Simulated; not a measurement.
**CdH2: how the settings move a single-point run**

Aim: see which settings change the result for CdH2, by how much, and at what cost. The cell is built on a prototype (fluorite) and needn't be the phase found in nature.

Method: reference: DFT, PBEsol, plane waves, PAW.

2 further runs of the same task are left out: 2 that didn't finish. Runs told in other sessions of the task aren't counted.

### Step 1. The starting structure

Symmetry: Fm-3m, No. 225, cubic system. The conventional cell has a = 5.054 Å, b = 5.054 Å, c = 5.054 Å, α = 90.00°, β = 90.00°, γ = 90.00°. Around Cd (site symmetry m-3m) lie 8 H at 2.19 Å. H (site symmetry -43m) has 4 Cd at 2.19 Å in its first shell of neighbours.

As a file:

```xyz
3
Lattice="0.0000 2.5272 2.5272 2.5272 0.0000 2.5272 2.5272 2.5272 0.0000" Properties=species:S:1:pos:R:3 pbc="T T T"
Cd    0.0000    0.0000    0.0000
H     1.2636    1.2636    1.2636
H     3.7908    3.7908    3.7908
```

### Step 2. Baseline

Input file input.yaml:

```yaml
crystal:
  lattice:
    - [0.0, 2.5271675656, 2.5271675656]
    - [2.5271675656, 0.0, 2.5271675656]
    - [2.5271675656, 2.5271675656, 0.0]
  atoms:
    - { symbol: Cd, position: [0.0, 0.0, 0.0] }
    - { symbol: H, position: [0.25, 0.25, 0.25] }
    - { symbol: H, position: [0.75, 0.75, 0.75] }
kpoints:
  mp_grid: { grid: [6, 6, 6] }
hamiltonian:
  xc: pbesol
scf:
  occupations: { method: fermi_dirac, width: 0.02 }
  n_extra_bands: 4
output:
  forces: true
  stress: true
  eigenvalues: true
```

Started as:

```
$ dft run input.yaml --threads 4 --pin off --max-ram 3686MiB --backend cpu --events-out ev --progress --plain --runs-dir out
```

Log (excerpt; [...] marks lines left out):

```text
Warning: RAYON_NUM_THREADS=4 ignored (pool sized by the plan → 4); use --threads N
scf.n_extra_bands = 4 over 11 filled bands (N_el = 22.0): the run solves 15 bands
[...]
Pseudopotentials: kind: paw
Pseudopotential: Cd, paw, valence charge 20, recommended cutoff 420 eV (normal), Cd.paw
Pseudopotential: H, paw, valence charge 1, recommended cutoff 420 eV (normal), H.paw
Functional definition: PBEsol
[...]
Crystal: 3 atoms, lattice volume = 32.280 Å³
Basis set: ecut = 420 eV, 609 PW (Γ), exchange–correlation on 48×48×48 points (8 copies of the dense FFT grid, shifted against one another)
Bands: 15, of which v1, the nominal top of the filled ones, is band 11 counted from 1 (10 counted from 0)
Symmetry: 48 space group operations
Space group: Fm-3m (ITA 225), of the structure as read, at distance tolerance 3.2e-5 Å
k-points: 16 of 216
[...]
SCF iter   1: F=—  HF=-8213.778430 eV  |F-HF|=—  |Δ(HF+E_count)|=         —  Δρ=1.00e-2  dr2=2.35e-2  ethr=1.77e-3  ⟨swp⟩=5.2  Hψ=1194  notcnv=0
[...]
SCF iter   7: F=-8213.772878 eV  HF=-8213.772878 eV  |F-HF|=7.69e-10  |Δ(HF+E_count)|=   1.39e-8  Δρ=3.03e-6  dr2=3.20e-9  ethr=4.55e-10  ⟨swp⟩=5.0  Hψ=958  notcnv=0
[...]
SCF converged after 7 iterations
Free energy (F): -8213.772878 eV
[...]
E sigma→0 (E₀):  -8213.771768 eV
Entropy (-TS):   -0.002221 eV (-0.740 meV/atom)
Fermi energy:    9.701946 eV
[...]
--- Forces (eV/Å), atoms counted from 1 ---
  atom   1  Cd    -0.00000000    -0.00000000    -0.00000000
  atom   2  H      0.00000000    -0.00000000     0.00000000
  atom   3  H      0.00000000    -0.00000000    -0.00000000
[...]
--- Stress (GPa, compression-positive) ---
       -1.932803      -0.000000       0.000000
       -0.000000      -1.932803      -0.000000
        0.000000       0.000000      -1.932803
  P = ⅓ Tr σ = -1.9328 GPa (-19.328 kbar)
--- Band table (eV; the first three rows and the last of 16) ---
  k-point 0: bands = ["-93.0488", "-54.1443", "-54.1443", "-54.1443", "-0.2169", "0.7273", "0.7273", "0.7273", "1.0046", "1.0046", "9.8806", "19.8655", "19.8655", "19.8655", "20.1408"]
[...]
```

It took 0.57 s on 4 threads of Arm Neoverse N1, shared host; peak memory 0.27 GiB.

### Step 3. Changed: occupations.method gaussian, occupations.width 0.05

input.yaml, as its differences from that of step 2:

```diff
@@ -14,3 +14,3 @@
 scf:
-  occupations: { method: fermi_dirac, width: 0.02 }
+  occupations: { method: gaussian, width: 0.05 }
   n_extra_bands: 4
```

Started as:

```
$ dft run input.yaml --threads 4 --pin off --max-ram 3686MiB --backend cpu --events-out ev --progress --plain --runs-dir out
```

Log (excerpt; [...] marks lines left out):

```text
Warning: RAYON_NUM_THREADS=4 ignored (pool sized by the plan → 4); use --threads N
scf.n_extra_bands = 4 over 11 filled bands (N_el = 22.0): the run solves 15 bands
[...]
Pseudopotentials: kind: paw
Pseudopotential: Cd, paw, valence charge 20, recommended cutoff 420 eV (normal), Cd.paw
Pseudopotential: H, paw, valence charge 1, recommended cutoff 420 eV (normal), H.paw
Functional definition: PBEsol
[...]
Crystal: 3 atoms, lattice volume = 32.280 Å³
Basis set: ecut = 420 eV, 609 PW (Γ), exchange–correlation on 48×48×48 points (8 copies of the dense FFT grid, shifted against one another)
Bands: 15, of which v1, the nominal top of the filled ones, is band 11 counted from 1 (10 counted from 0)
Symmetry: 48 space group operations
Space group: Fm-3m (ITA 225), of the structure as read, at distance tolerance 3.2e-5 Å
k-points: 16 of 216
[...]
SCF iter   1: F=—  HF=-8213.778409 eV  |F-HF|=—  |Δ(HF+E_count)|=         —  Δρ=1.00e-2  dr2=2.36e-2  ethr=1.77e-3  ⟨swp⟩=5.5  Hψ=1159  notcnv=0
[...]
SCF iter   7: F=-8213.772810 eV  HF=-8213.772810 eV  |F-HF|=1.15e-10  |Δ(HF+E_count)|=   3.14e-8  Δρ=2.10e-6  dr2=1.50e-9  ethr=4.55e-10  ⟨swp⟩=4.9  Hψ=941  notcnv=0
[...]
SCF converged after 7 iterations
Free energy (F): -8213.772810 eV
[...]
E sigma→0 (E₀):  -8213.771730 eV
Entropy (-TS):   -0.002159 eV (-0.720 meV/atom)
Fermi energy:    9.702094 eV
[...]
--- Forces (eV/Å), atoms counted from 1 ---
  atom   1  Cd    -0.00000000     0.00000000    -0.00000000
  atom   2  H     -0.00000000    -0.00000000     0.00000000
  atom   3  H     -0.00000000     0.00000000     0.00000000
[...]
--- Stress (GPa, compression-positive) ---
       -1.925027      -0.000000      -0.000000
       -0.000000      -1.925027       0.000000
        0.000000       0.000000      -1.925027
  P = ⅓ Tr σ = -1.9250 GPa (-19.250 kbar)
--- Band table (eV; the first three rows and the last of 16) ---
  k-point 0: bands = ["-93.0481", "-54.1437", "-54.1437", "-54.1437", "-0.2170", "0.7277", "0.7277", "0.7277", "1.0051", "1.0051", "9.8802", "19.8656", "19.8656", "19.8656", "20.1405"]
[...]
```

It took 0.57 s on 4 threads of Arm Neoverse N1, shared host; peak memory 0.27 GiB.

Changing the smearing leaves the energy as it was (0.0 meV/atom).

### Step 4. Changed: ecutwfc 750

input.yaml, as its differences from that of step 2:

```diff
@@ -20 +20,3 @@
   eigenvalues: true
+basis:
+  ecutwfc: 750
```

Started as:

```
$ dft run input.yaml --threads 4 --pin off --max-ram 3686MiB --backend cpu --events-out ev --progress --plain --runs-dir out
```

Log (excerpt; [...] marks lines left out):

```text
Warning: RAYON_NUM_THREADS=4 ignored (pool sized by the plan → 4); use --threads N
scf.n_extra_bands = 4 over 11 filled bands (N_el = 22.0): the run solves 15 bands
[...]
Pseudopotentials: kind: paw
Pseudopotential: Cd, paw, valence charge 20, recommended cutoff 420 eV (normal), Cd.paw
Pseudopotential: H, paw, valence charge 1, recommended cutoff 420 eV (normal), H.paw
Functional definition: PBEsol
[...]
Crystal: 3 atoms, lattice volume = 32.280 Å³
Basis set: ecut = 750 eV, 1459 PW (Γ), exchange–correlation on 64×64×64 points (8 copies of the dense FFT grid, shifted against one another)
Bands: 15, of which v1, the nominal top of the filled ones, is band 11 counted from 1 (10 counted from 0)
Symmetry: 48 space group operations
Space group: Fm-3m (ITA 225), of the structure as read, at distance tolerance 3.2e-5 Å
k-points: 16 of 216
[...]
SCF iter   1: F=—  HF=-8213.783226 eV  |F-HF|=—  |Δ(HF+E_count)|=         —  Δρ=9.93e-3  dr2=2.32e-2  ethr=1.77e-3  ⟨swp⟩=5.2  Hψ=1218  notcnv=0
[...]
SCF iter   7: F=-8213.777661 eV  HF=-8213.777661 eV  |F-HF|=4.71e-10  |Δ(HF+E_count)|=   2.75e-8  Δρ=1.67e-6  dr2=7.87e-10  ethr=4.55e-10  ⟨swp⟩=5.0  Hψ=967  notcnv=0
[...]
SCF converged after 7 iterations
Free energy (F): -8213.777661 eV
[...]
E sigma→0 (E₀):  -8213.776555 eV
Entropy (-TS):   -0.002212 eV (-0.737 meV/atom)
Fermi energy:    9.700978 eV
[...]
--- Forces (eV/Å), atoms counted from 1 ---
  atom   1  Cd     0.00000000    -0.00000000    -0.00000000
  atom   2  H      0.00000000    -0.00000000     0.00000000
  atom   3  H     -0.00000000    -0.00000000    -0.00000000
[...]
--- Stress (GPa, compression-positive) ---
       -1.949276      -0.000000      -0.000000
       -0.000000      -1.949276       0.000000
        0.000000       0.000000      -1.949276
  P = ⅓ Tr σ = -1.9493 GPa (-19.493 kbar)
--- Band table (eV; the first three rows and the last of 16) ---
  k-point 0: bands = ["-93.0525", "-54.1470", "-54.1470", "-54.1470", "-0.2172", "0.7259", "0.7259", "0.7259", "1.0033", "1.0033", "9.8794", "19.8646", "19.8646", "19.8646", "20.1377"]
[...]
```

Wall time 0.86 s (4 threads of Arm Neoverse N1, shared host); peak memory 0.31 GiB.

Changing the cutoff moves the energy by -1.6 meV/atom. More plane waves (750 against 420 eV) lower the energy, so the reference carries at least that much basis error.

### Step 5. Changing settings: ecutwfc 600

input.yaml, as its differences from that of step 2:

```diff
@@ -20 +20,3 @@
   eigenvalues: true
+basis:
+  ecutwfc: 600
```

Started as:

```
$ dft run input.yaml --threads 4 --pin off --max-ram 3686MiB --backend cpu --events-out ev --progress --plain --runs-dir out
```

Log (excerpt; [...] marks lines left out):

```text
Warning: RAYON_NUM_THREADS=4 ignored (pool sized by the plan → 4); use --threads N
scf.n_extra_bands = 4 over 11 filled bands (N_el = 22.0): the run solves 15 bands
[...]
Pseudopotentials: kind: paw
Pseudopotential: Cd, paw, valence charge 20, recommended cutoff 420 eV (normal), Cd.paw
Pseudopotential: H, paw, valence charge 1, recommended cutoff 420 eV (normal), H.paw
Functional definition: PBEsol
[...]
Crystal: 3 atoms, lattice volume = 32.280 Å³
Basis set: ecut = 600 eV, 1067 PW (Γ), exchange–correlation on 60×60×60 points (8 copies of the dense FFT grid, shifted against one another)
Bands: 15, of which v1, the nominal top of the filled ones, is band 11 counted from 1 (10 counted from 0)
Symmetry: 48 space group operations
Space group: Fm-3m (ITA 225), of the structure as read, at distance tolerance 3.2e-5 Å
k-points: 16 of 216
[...]
SCF iter   1: F=—  HF=-8213.782922 eV  |F-HF|=—  |Δ(HF+E_count)|=         —  Δρ=9.93e-3  dr2=2.33e-2  ethr=1.77e-3  ⟨swp⟩=5.1  Hψ=1219  notcnv=0
[...]
SCF iter   7: F=-8213.777341 eV  HF=-8213.777341 eV  |F-HF|=4.89e-10  |Δ(HF+E_count)|=   2.72e-8  Δρ=1.50e-6  dr2=3.46e-10  ethr=3.65e-10  ⟨swp⟩=2.0  Hψ=811  notcnv=0
[...]
SCF converged after 7 iterations
Free energy (F): -8213.777341 eV
[...]
E sigma→0 (E₀):  -8213.776234 eV
Entropy (-TS):   -0.002213 eV (-0.738 meV/atom)
Fermi energy:    9.700966 eV
[...]
--- Forces (eV/Å), atoms counted from 1 ---
  atom   1  Cd    -0.00000000     0.00000000    -0.00000000
  atom   2  H      0.00000000     0.00000000     0.00000000
  atom   3  H      0.00000000    -0.00000000    -0.00000000
[...]
--- Stress (GPa, compression-positive) ---
       -1.946147      -0.000000       0.000000
       -0.000000      -1.946147       0.000000
        0.000000       0.000000      -1.946147
  P = ⅓ Tr σ = -1.9461 GPa (-19.461 kbar)
--- Band table (eV; the first three rows and the last of 16) ---
  k-point 0: bands = ["-93.0532", "-54.1474", "-54.1474", "-54.1474", "-0.2171", "0.7257", "0.7257", "0.7257", "1.0030", "1.0030", "9.8795", "19.8646", "19.8646", "19.8646", "20.1378"]
[...]
```

Wall time 0.78 s (4 threads of Arm Neoverse N1, shared host); peak memory 0.29 GiB.

Changing the cutoff moves the energy by -1.5 meV/atom. More plane waves (600 against 420 eV) lower the energy, so the reference carries at least that much basis error.

(Continued in part 2 of 2.)
